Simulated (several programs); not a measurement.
## Many methods on one cell: CuTlO2 (ordering on zincblende)

An ordered 4-atom cell of CuTlO2 on the zincblende lattice (P-4m2), relaxed with r2SCAN in the unnamed code, was computed with several methods. The symmetry is P-4m2 (No. 115, tetragonal); conventional cell a = 3.675 Å, c = 4.238 Å, 14.31 Å³ an atom. Around Cu lie 4 O at 2.01 Å; around O lie 2 Cu at 2.01 Å and 2 Tl at 2.26 Å; around Tl lie 4 O at 2.26 Å. (Calculated; spin-unpolarised; the phase may be known or hypothetical.)

```
Cu O Tl
1.0
     3.67502    0.00000    0.00000
     0.00000    3.67502    0.00000
     0.00000    0.00000    4.23809
Cu O Tl
1 2 1
Direct
  0.00000 0.00000 0.00000
  0.00000 0.50000 0.19132
  0.50000 0.00000 0.80868
  0.50000 0.50000 0.50000
```

Gaps and times are for a single point on this cell; volume and bulk modulus come from each method's own relaxation or energy curve at fixed shape, which is too stiff where a cell has free coordinates or axes. Times are rough, from shared hosts (AMD EPYC 7B13; Intel Xeon Platinum 8488C). A double dagger marks a value from a curve with shape and coordinates held. A star marks a curve whose lowest point is an end point. PM7 (MOPAC), GFN1-xTB (tblite), GFN2-xTB (tblite) treat a cluster of cells at its zone centre, which samples few k points: where these miss a band edge, the gap comes out too large for that reason alone. Gaps from k meshes are read at a limited set of points (mesh, symmetry points, PBE's band edges), so each method's own least gap may be somewhat smaller. xTB and the PM methods were fitted mostly to molecules, and can miss a solid's gap by electronvolts. Minimal bases can be far off for gaps. Times of the plane-wave ladder aren't listed, since it ran on unlike processors and cards. d marks a direct gap, i an indirect one (no mark: not told apart), a dash a value that wasn't computed or didn't pass its checks.

| method | kind | gap (eV) | own volume (Å³/atom) | bulk modulus (GPa) | atoms computed | processor time |
| --- | --- | --- | --- | --- | --- | --- |
| PBEsol | semilocal | – | 14.21 | – | 4 | – |
| light PBE (260 eV and a coarse mesh) | light plane-wave | overlap 0.14 | – | – | 4 | 1.6 s |
| GFN1-xTB (DFTB+) | tight binding | overlap 0.13 | – | – | 4 | – |
| GFN1-xTB (tblite) | tight binding | 0 | 15.95*‡ | 65*‡ | cluster | – |
| PBE | semilocal | overlap 0.10 | 15.12 | 95‡ | 4 | – |
| LDA | semilocal | overlap 0.10 | 13.67 | – | 4 | – |
| GFN2-xTB (tblite) | tight binding | 0 | 14.84‡ | 78‡ | cluster | – |
| r2SCAN | semilocal | overlap 0.08 | 14.31 | 114‡ | 4 | – |
| PBE/SZV (CP2K) | small basis | overlap 0.06 | 16.01*‡ | 90*‡ | 4 | – |
| PBE/single zeta (GPAW) | small basis | overlap 0.23 | – | – | 4 | – |
| PBE+SOC | semilocal | overlap 0.12 | – | – | 4 | – |
| PBE/DZVP (CP2K) | small basis | overlap 0.11 | 15.27‡ | 94‡ | 4 | – |
| PBE0 | hybrid | 0.60 i | – | – | 4 | – |
| PM7 (MOPAC) | semi-empirical | 3.90 | – | – | cluster | – |
| HSE06 | hybrid | 0.06 i | 14.68 | – | 4 | – |
| HSE06+SOC | hybrid | 0.12 i | – | – | 4 | – |

Volumes against r2SCAN's: PBEsol -0.7 %, PBE +5.6 %, LDA -4.5 %, HSE06 +2.6 %.

With PBE and r2SCAN the bands overlap or touch, or nearly. Semilocal functionals can close a real gap, so this doesn't show a metal; small gaps of other methods may in turn close between the points read or with spin-orbit coupling, and the solid may be a semimetal.

Only the rows marked +SOC include spin-orbit coupling.
